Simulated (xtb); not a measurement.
# GFN0-xTB run of C2H8AlN (SMILES C=[CH][AlH2-][NH3+]), part 2 of 2

xtb 6.7.1. Earlier steps stand in the parts before.

## (3) The distorted shape at the same level

Contents of .CHRG:

```
0
```

Contents of .UHF:

```
0
```

Contents of struc.xyz:

```xyz
12
start
C     -1.24106200     1.69748100     0.36829300
C     -0.01410200     1.18364100     0.24825300
Al     0.14727800    -0.72659900     0.79547300
N      0.96114800    -1.61153900    -0.89142700
H     -2.06752200     1.06796100     0.67874300
H     -1.54025000     2.88577000     0.13492000
H      0.76139800     1.89057100    -0.06191700
H      1.29482800    -1.21165900     1.74905300
H     -1.18288200    -1.55262900     0.83785300
H      1.09474800    -2.60173900    -0.70318700
H      1.86574800    -1.20775900    -1.12226700
H      0.34999800    -1.51858900    -1.69894700
```

Run with:

```bash
$ xtb --gfn 0 --grad --parallel 1 -- struc.xyz > out.txt
```

What it wrote:

```text
* xtb version 6.7.1
   ID    Z sym.   atoms
    1    6 C      1, 2
    2   13 Al     3
    3    7 N      4
    4    1 H      5-12

           -------------------------------------------------
          |                Calculation Setup                |
           -------------------------------------------------

          program call               : xtb --gfn 0 --grad --parallel 1 -- struc.xyz
          coordinate file            : struc.xyz
          omp threads                :                     1

           -------------------------------------------------
          |                 G F N 0 - x T B                 |
           -------------------------------------------------

      * Hamiltonian:
        H0-scaling (s, p, d)           2.000000    2.486800    2.270000
        zeta-weighting                 1.000000
      * Dispersion:
        s8                             2.850000
        a1                             0.800000
        a2                             4.600000
        s9                             0.000000
      * Repulsion:
        kExp                           1.500000
        rExp                           1.000000
      * Coulomb:
        alpha                          0.000000
        third order                    atomic
        anisotropic                    false
      * Polar bond correction:
        rad-shift                      0.053700
        strength                      -0.012900
        en-exp                         3.484700
        en-scale                       0.509700

          ...................................................
          :                      SETUP                      :
          :.................................................:
          :  # basis functions                  38          :
          :  # atomic orbitals                  37          :
          :  # shells                           25          :
          :  # electrons                        24          :
          :  electronic temp.          300.0000000     K    :
          :  accuracy                    1.0000000          :
          :  -> integral cutoff          0.2500000E+02      :
          :  -> integral neglect         0.1000000E-07      :
          ...................................................
  Checking positiv definite overlap ...  done.

         #    Occupation            Energy/Eh            Energy/eV
      -------------------------------------------------------------
         1        2.0000           -0.6989226             -19.0187
       ...           ...                  ...                  ...
         6        2.0000           -0.5420860             -14.7509
         7        2.0000           -0.5188467             -14.1185
         8        2.0000           -0.5104341             -13.8896
         9        2.0000           -0.5087122             -13.8428
        10        2.0000           -0.4788049             -13.0289
        11        2.0000           -0.4512153             -12.2782
        12        2.0000           -0.4351124             -11.8400 (HOMO)
        13                         -0.2750393              -7.4842 (LUMO)
        14                         -0.2220982              -6.0436
        15                         -0.1902835              -5.1779
        16                         -0.1694002              -4.6096
        17                         -0.1653447              -4.4993
       ...                                ...                  ...
        37                          1.6940688              46.0980
      -------------------------------------------------------------
                  HL-Gap            0.1600731 Eh            4.3558 eV
             Fermi-level            0.0000000 Eh            0.0000 eV

 EHT (total)                   0 d,  0 h,  0 min,  0.003 sec
 EHT setup                      ...        0 min,  0.000 sec (  2.677%)
 Coordination number            ...        0 min,  0.000 sec (  1.090%)
 EEQ model density              ...        0 min,  0.000 sec (  1.314%)
 D4 Dispersion                  ...        0 min,  0.000 sec (  3.904%)
 Integral evaluation            ...        0 min,  0.001 sec ( 29.867%)
 Cholesky factorization         ...        0 min,  0.000 sec (  1.274%)
 Zeroth order Hamiltonian       ...        0 min,  0.000 sec ( 10.438%)
 Gradient calculation           ...        0 min,  0.001 sec ( 46.644%)

         :::::::::::::::::::::::::::::::::::::::::::::::::::::
         ::                     SUMMARY                     ::
         :::::::::::::::::::::::::::::::::::::::::::::::::::::
         :: total energy             -12.946605063364 Eh    ::
         :: gradient norm              0.080932259536 Eh/a0 ::
         :: HOMO-LUMO gap              4.355811534906 eV    ::
         ::.................................................::
         :: H0 energy                -13.006819120735 Eh    ::
         :: repulsion energy           0.166806779632 Eh    ::
         :: electrostat energy        -0.103994026549 Eh    ::
         :: -> Gsolv                   0.000000000000 Eh    ::
         ::    -> Gsasa                0.000000000000 Eh    ::
         ::    -> Gshift               0.000000000000 Eh    ::
         :: dispersion energy         -0.002598695713 Eh    ::
         :: short-range corr.         -0.000000000000 Eh    ::
         :: add. restraining           0.000000000000 Eh    ::
         :: total charge               0.000000000000 e     ::
         :::::::::::::::::::::::::::::::::::::::::::::::::::::

           -------------------------------------------------
          |                Property Printout                |
           -------------------------------------------------

    * Orbital Energies and Occupations

         #    Occupation            Energy/Eh            Energy/eV
      -------------------------------------------------------------
         1        2.0000           -0.6989226             -19.0187
         2        2.0000           -0.6357474             -17.2996
         3        2.0000           -0.5928446             -16.1321
         4        2.0000           -0.5663099             -15.4101
         5        2.0000           -0.5643734             -15.3574
         6        2.0000           -0.5420860             -14.7509
         7        2.0000           -0.5188467             -14.1185
         8        2.0000           -0.5104341             -13.8896
         9        2.0000           -0.5087122             -13.8428
        10        2.0000           -0.4788049             -13.0289
        11        2.0000           -0.4512153             -12.2782
        12        2.0000           -0.4351124             -11.8400 (HOMO)
        13                         -0.2750393              -7.4842 (LUMO)
        14                         -0.2220982              -6.0436
        15                         -0.1902835              -5.1779
        16                         -0.1694002              -4.6096
        17                         -0.1653447              -4.4993
        18                         -0.1543359              -4.1997
        19                         -0.1214829              -3.3057
        20                         -0.1102838              -3.0010
        21                         -0.1079823              -2.9383
        22                         -0.0840649              -2.2875
        23                         -0.0621936              -1.6924
       ...                                ...                  ...
        37                          1.6940688              46.0980
      -------------------------------------------------------------
                  HL-Gap            0.1600731 Eh            4.3558 eV
             Fermi-level            0.0000000 Eh            0.0000 eV

     #   Z          covCN         q      C6AA      α(0)
     1   6 C        2.826    -0.263    37.069     9.945
     2   6 C        2.741    -0.198    35.047     9.662
     3  13 Al       3.411     0.338   138.360    22.905
     4   7 N        3.326    -1.309    69.456    12.479
     5   1 H        0.925     0.126     1.567     1.958
     6   1 H        0.845     0.105     1.754     2.076
     7   1 H        0.924     0.128     1.551     1.947
     8   1 H        0.876    -0.014     3.336     2.860
     9   1 H        0.877    -0.015     3.356     2.868
    10   1 H        0.860     0.361     0.556     1.168
    11   1 H        0.860     0.368     0.542     1.153
    12   1 H        0.860     0.373     0.532     1.143

 Mol. C6AA /au·bohr⁶  :       1724.020770
 Mol. C8AA /au·bohr⁸  :      62804.288635
 Mol. α(0) /au        :         70.163782

Wiberg/Mayer (AO) data.
largest (>0.10) Wiberg bond orders for each atom

 ---------------------------------------------------------------------------
     #   Z sym  total        # sym  WBO       # sym  WBO       # sym  WBO
 ---------------------------------------------------------------------------
     1   6 C    3.973 --     2 C    1.968     5 H    0.965     6 H    0.945
     2   6 C    3.801 --     1 C    1.968     7 H    0.969     3 Al   0.825
     3  13 Al   3.204 --     9 H    0.881     8 H    0.873     2 C    0.825
                             4 N    0.458
     4   7 N    3.368 --    12 H    0.961    11 H    0.961    10 H    0.955
                             3 Al   0.458
     5   1 H    0.992 --     1 C    0.965
     6   1 H    0.983 --     1 C    0.945
     7   1 H    0.999 --     2 C    0.969
     8   1 H    0.891 --     3 Al   0.873
     9   1 H    0.891 --     3 Al   0.881
    10   1 H    0.968 --     4 N    0.955
    11   1 H    0.969 --     4 N    0.961
    12   1 H    0.970 --     4 N    0.961
 ---------------------------------------------------------------------------

Topologies differ in total number of bonds
Writing topology from bond orders to xtbtopo.mol

 dipole moment from electron density (au)
     X       Y       Z
   0.8606  -0.8125  -2.0960  total (Debye):    6.118

           -------------------------------------------------
          | TOTAL ENERGY              -12.946605063364 Eh   |
          | GRADIENT NORM               0.080932259536 Eh/α |
          | HOMO-LUMO GAP               4.355811534906 eV   |
           -------------------------------------------------

------------------------------------------------------------------------
------------------------------------------------------------------------
 total:
 * wall-time:     0 d,  0 h,  0 min,  0.013 sec
 *  cpu-time:     0 d,  0 h,  0 min,  0.013 sec
 * ratio c/w:     1.000 speedup
 SCF:
 * wall-time:     0 d,  0 h,  0 min,  0.003 sec
 *  cpu-time:     0 d,  0 h,  0 min,  0.003 sec
 * ratio c/w:     1.000 speedup
```

Standard error:

```text
normal termination of xtb
```

Wall time 0.034 s (1 thread of Intel Xeon Platinum 8488C (Sapphire Rapids), shared host).

## (4) Summary of results

What follows sums up all 2 parts.

At GFN0-xTB:

| quantity | value |
| --- | --- |
| first shape: total energy | -12.95684 Eh |
| first shape: dipole moment | 5.96 D |
| first shape: HOMO energy | -11.81 eV |
| first shape: LUMO energy | -7.49 eV |
| first shape: HOMO–LUMO gap | 4.32 eV |
| first shape: dispersion energy | -6.83 kJ/mol |
| first shape: largest force on an atom | 0.894 eV/Å |
| first shape: mean polarisability (D4 model) | 70.1 bohr³ |
| distorted shape: total energy | -12.94661 Eh |
| distorted shape: dipole moment | 6.12 D |
| distorted shape: HOMO energy | -11.84 eV |
| distorted shape: LUMO energy | -7.48 eV |
| distorted shape: HOMO–LUMO gap | 4.36 eV |
| distorted shape: dispersion energy | -6.82 kJ/mol |
| distorted shape: largest force on an atom | 2.890 eV/Å |
| distorted shape: mean polarisability (D4 model) | 70.2 bohr³ |
| energy change with the C1–H6 bond stretched from 1.085 to 1.247 Å | 0.278 eV |

In words: With the C1–H6 bond stretched from 1.085 to 1.247 Å the energy rises by 0.28 eV (6.4 kcal/mol). The first shape isn't relaxed at this level, so the change isn't measured from a minimum. The largest force (first shape) is 0.89 eV/Å: the shape isn't a stationary point for this species at this level.
